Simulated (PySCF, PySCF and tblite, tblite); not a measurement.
# C5H8OS: a path driven as pyramidal inversion, and NMR exchange

Aim: the barrier and rate of pyramidal inversion in C5H8OS (`CC1=C[S@@](=O)CC1`), and what it does to NMR lines.

Programs: PySCF 2.14.0 with density-fitted response routines of our own, and tblite 0.8.0. All values are computed, except where a source is named. Atoms count from 0 throughout.

## (1) The starting structure

15 atoms, charge 0, multiplicity 1; geometry from: force field or distance geometry start.

Bonds of the start (Å): C0–C1 1.50, C0–H7 1.09, C0–H8 1.09, C0–H9 1.09, C1–C2 1.33, C1–C6 1.50, C2–H10 1.08, C2–S3 1.80, C5–C6 1.53, C5–H11 1.10, C5–H12 1.08, C6–H13 1.09, C6–H14 1.09, S3–C5 1.83, S3–O4 1.48.

## (2) GFN2-xTB relaxation, start minimum

The job: settings as JSON, then the geometry in Å.

```
{"job": {"xc": "GFN2-xTB", "basis": "xTB", "kind": "relax"}, "charge": 0, "multiplicity": 1}
C      2.059200     0.235700     0.223800
C      0.554800     0.205200     0.208300
C     -0.223200     1.018900     0.925000
S     -1.971000     0.737300     0.604100
O     -2.349200     1.726000    -0.434600
C     -1.598600    -0.846300    -0.229000
C     -0.142400    -0.772200    -0.683900
H      2.437000     0.445700    -0.777300
H      2.439000     1.014100     0.893300
H      2.449300    -0.722600     0.566700
H      0.135500     1.804600     1.567900
H     -1.737400    -1.647400     0.511600
H     -2.291800    -1.003600    -1.046700
H     -0.074500    -0.426000    -1.719900
H      0.308800    -1.761600    -0.631100
```

On the command line:

```
OMP_NUM_THREADS=1 python ens_run.py task.json out
```

This one command runs the whole study; its stages follow in the order run.

Output:

```text
step      E/eV     max force
  0    -600.20420    1.427
  1    -600.23969    0.725
  2    -600.25024    0.250
  3    -600.25469    0.165
  4    -600.25791    0.179
  5    -600.26116    0.179
  6    -600.26273    0.119
  7    -600.26367    0.090
  8    -600.26425    0.058
  9    -600.26459    0.045
 10    -600.26476    0.039
 11    -600.26487    0.033
 12    -600.26496    0.029
 13    -600.26506    0.029
 14    -600.26515    0.026
 15    -600.26524    0.020
 16    -600.26531    0.024
 17    -600.26537    0.027
 18    -600.26543    0.020
 19    -600.26548    0.016
 20    -600.26552    0.014
 21    -600.26554    0.016
 22    -600.26557    0.013
 23    -600.26559    0.016
 24    -600.26561    0.016
 25    -600.26564    0.017
 26    -600.26567    0.016
 27    -600.26569    0.015
 28    -600.26572    0.015
 29    -600.26574    0.013
 30    -600.26577    0.016
 31    -600.26580    0.014
 32    -600.26582    0.015
 33    -600.26585    0.014
 34    -600.26588    0.014
 35    -600.26591    0.016
 36    -600.26595    0.015
 37    -600.26597    0.014
 38    -600.26599    0.014
 39    -600.26601    0.011
 40    -600.26603    0.013
 41    -600.26605    0.014
 42    -600.26607    0.014
 43    -600.26609    0.012
 44    -600.26611    0.010
 45    -600.26613    0.011
 46    -600.26614    0.008
 47    -600.26615    0.012
 48    -600.26616    0.011
 49    -600.26617    0.009
 50    -600.26618    0.007
 51    -600.26619    0.009
 52    -600.26620    0.012
 53    -600.26621    0.009
 54    -600.26621    0.008
 55    -600.26622    0.007
 56    -600.26622    0.010
 57    -600.26623    0.013
 58    -600.26624    0.012
 59    -600.26625    0.007
 60    -600.26625    0.007
 61    -600.26626    0.007
 62    -600.26626    0.006
 63    -600.26627    0.007
 64    -600.26627    0.007
 65    -600.26627    0.006
 66    -600.26628    0.006
 67    -600.26628    0.005
 68    -600.26628    0.003
 69    -600.26628    0.004
 70    -600.26628    0.003
 71    -600.26628    0.002
```

The energy fell by 0.062 eV, and the atoms moved 0.04 Å (root mean square).

## (3) Relaxed scan, inversion

The job: settings as JSON, then the geometry in Å.

```
{"job": {"xc": "GFN2-xTB", "basis": "xTB", "coordinate": [["t", [5, 2, 4, 3], 0.3333333333333333], ["t", [2, 4, 5, 3], 0.3333333333333333], ["t", [4, 5, 2, 3], 0.3333333333333333]], "kind": "drive"}, "charge": 0, "multiplicity": 1}
C      2.058274     0.227769     0.226809
C      0.566526     0.207497     0.212906
C     -0.229014     0.992419     0.920716
S     -1.997946     0.772074     0.592189
O     -2.328587     1.726529    -0.470408
C     -1.579806    -0.852020    -0.218400
C     -0.138813    -0.763060    -0.693256
H      2.436923     0.395788    -0.780494
H      2.431571     1.011254     0.880224
H      2.441596    -0.732387     0.570822
H      0.075820     1.773248     1.592403
H     -1.698830    -1.600682     0.562916
H     -2.294627    -1.032697    -1.016443
H     -0.097036    -0.378069    -1.716432
H      0.349536    -1.739674    -0.685465
```

Output:

```text
point  coordinate     E/eV
  0     39.800     -600.12609
  1     31.200     -599.67788
  2     20.900     -598.98141
  3      8.800     -598.12037
  4    -21.100     -599.00537
  5    -31.100     -599.68897
  6    -39.500     -600.11890
  7    -46.000     -600.24837
```

The highest point is number 3, 46.3 kcal/mol above the first.

## (4) Nudged elastic band, leg 1

The job, as its differences from that of step 3:

```diff
@@ -1,2 +1,2 @@
-{"job": {"xc": "GFN2-xTB", "basis": "xTB", "coordinate": [["t", [5, 2, 4, 3], 0.3333333333333333], ["t", [2, 4, 5, 3], 0.3333333333333333], ["t", [4, 5, 2, 3], 0.3333333333333333]], "kind": "drive"}, "charge": 0, "multiplicity": 1}
+{"job": {"xc": "GFN2-xTB", "basis": "xTB", "kind": "neb"}, "charge": 0, "multiplicity": 1}
 C      2.058274     0.227769     0.226809
```

Output:

```text
CalculationFailed: SCF not converged in 800 cycles
```

The run did not converge, so its numbers are no properties of the molecule.

## (5) Saddle search, leg 1

The job: settings as JSON, then the geometry in Å.

```
{"job": {"xc": "GFN2-xTB", "basis": "xTB", "kind": "saddle"}, "charge": 0, "multiplicity": 1}
C      2.086495     0.140863     0.316985
C      0.620520     0.285739     0.075525
C     -0.142705     1.259127     0.562700
S     -1.841268     0.808913     0.470891
O     -3.067746     1.624820     0.694849
C     -1.555262    -0.849362    -0.418387
C     -0.074584    -0.796582    -0.736106
H      2.625459     0.145495    -0.630340
H      2.454376     0.952230     0.937534
H      2.300352    -0.803244     0.817548
H      0.123246     2.122361     1.136034
H     -1.817771    -1.545761     0.367204
H     -2.192938    -0.990073    -1.285755
H      0.091165    -0.597904    -1.801018
H      0.390661    -1.756622    -0.507664
```

Output:

```text
step      E/eV     max force
  0    -598.12037   4.7825
  1    -597.80902   3.5381
  2    -597.64908   1.2052
  3    -597.70755   0.6001
  4    -597.72573   0.3965
  5    -597.72249   0.2852
  6    -597.73115   0.0491
  7    -597.73166   0.0344
  8    -597.73198   0.0459
  9    -597.73211   0.0129
 10    -597.73210   0.0314
 11    -597.73215   0.0130
 12    -597.73216   0.0017
lowest wavenumbers (cm-1): -944.8 37.2 119.6 180.9 205.3 314.0
```

Point group Cs; 1 imaginary mode, 945i cm⁻¹, carried by S3, O4, C2. It was not shown to link both ends.

## (6) Shieldings, start: PBE0/pcSseg-1 in chloroform

The job: settings as JSON, then the geometry in Å.

```
{"job": {"kind": "nmr", "xc": "PBE0", "basis": "pcSseg-1", "solvent": "chloroform", "pop": false}, "charge": 0, "multiplicity": 1}
C      2.058274     0.227769     0.226809
C      0.566526     0.207497     0.212906
C     -0.229014     0.992419     0.920716
S     -1.997946     0.772074     0.592189
O     -2.328587     1.726529    -0.470408
C     -1.579806    -0.852020    -0.218400
C     -0.138813    -0.763060    -0.693256
H      2.436923     0.395788    -0.780494
H      2.431571     1.011254     0.880224
H      2.441596    -0.732387     0.570822
H      0.075820     1.773248     1.592403
H     -1.698830    -1.600682     0.562916
H     -2.294627    -1.032697    -1.016443
H     -0.097036    -0.378069    -1.716432
H      0.349536    -1.739674    -0.685465
```

Output:

```text
coarse grid: 13104 points
cycle   1  E = -668.0004199110  dE =  1.252e+00  |g| = 8.746e-01  |ddm| = 3.731e+00
cycle   2  E = -667.5761338380  dE =  4.243e-01  |g| = 1.688e+00  |ddm| = 2.811e+00
cycle   3  E = -668.1368818217  dE = -5.607e-01  |g| = 2.033e-01  |ddm| = 2.281e+00
cycle   4  E = -668.1456849733  dE = -8.803e-03  |g| = 7.508e-02  |ddm| = 2.730e-01
cycle   5  E = -668.1470682296  dE = -1.383e-03  |g| = 1.386e-02  |ddm| = 8.891e-02
cycle   6  E = -668.1471087477  dE = -4.052e-05  |g| = 4.508e-03  |ddm| = 1.582e-02
cycle   7  E = -668.1471131878  dE = -4.440e-06  |g| = 1.546e-03  |ddm| = 4.641e-03
final grid: 121976 points
cycle   8  E = -668.2023652902  dE = -1.838e-05  |g| = 1.191e-02  |ddm| = 3.163e-02
cycle   9  E = -668.2023155658  dE =  4.972e-05  |g| = 1.908e-02  |ddm| = 3.165e-02
cycle  10  E = -668.2023983358  dE = -8.277e-05  |g| = 2.396e-03  |ddm| = 2.067e-02
cycle  11  E = -668.2023994331  dE = -1.097e-06  |g| = 2.343e-04  |ddm| = 2.013e-03
cycle  12  E = -668.2023994408  dE = -7.705e-09  |g| = 1.552e-04  |ddm| = 3.264e-04
cycle  13  E = -668.2023994461  dE = -5.330e-09  |g| = 3.387e-05  |ddm| = 1.422e-04
cycle  14  E = -668.2023994464  dE = -2.556e-10  |g| = 9.785e-06  |ddm| = 4.307e-05
converged SCF energy = -668.2023994464

GIAO shielding tensors (ppm)
atom      isotropic    diamagn.    paramagn.     s11        s22        s33       span
  0 C      166.509     244.876     -78.367    150.791    161.376    187.359     36.568
  1 C       21.724     262.104    -240.380    -81.504     12.657    134.020    215.524
  2 C       47.227     258.426    -211.199    -42.168     69.470    114.378    156.546
  3 S      120.609    1051.431    -930.821    -11.145    114.162    258.811    269.956
  4 O      268.400     398.160    -129.760     37.510    271.288    496.403    458.893
  5 C      127.751     253.688    -125.937     94.521    122.054    166.678     72.157
  6 C      146.043     247.881    -101.839    113.419    146.004    178.706     65.287
  7 H       29.452      28.351       1.101     25.376     27.668     35.313      9.937
  8 H       29.359      28.830       0.529     24.777     28.169     35.132     10.354
  9 H       29.591      28.224       1.366     25.401     27.743     35.628     10.227
 10 H       24.966      32.749      -7.783     23.711     23.902     27.286      3.575
 11 H       29.080      30.477      -1.397     24.689     27.958     34.592      9.903
 12 H       28.779      29.718      -0.939     25.234     27.255     33.848      8.614
 13 H       28.052      30.571      -2.520     24.253     26.842     33.059      8.806
 14 H       28.993      30.881      -1.888     24.092     28.578     34.308     10.217
```

It took 18 s on 1 thread of Arm Neoverse V1, shared host; peak memory 0.86 GiB.

In short: HOMO -6.60 eV, LUMO -0.33 eV; dipole 5.71 D.

[end of part 1 of 2]
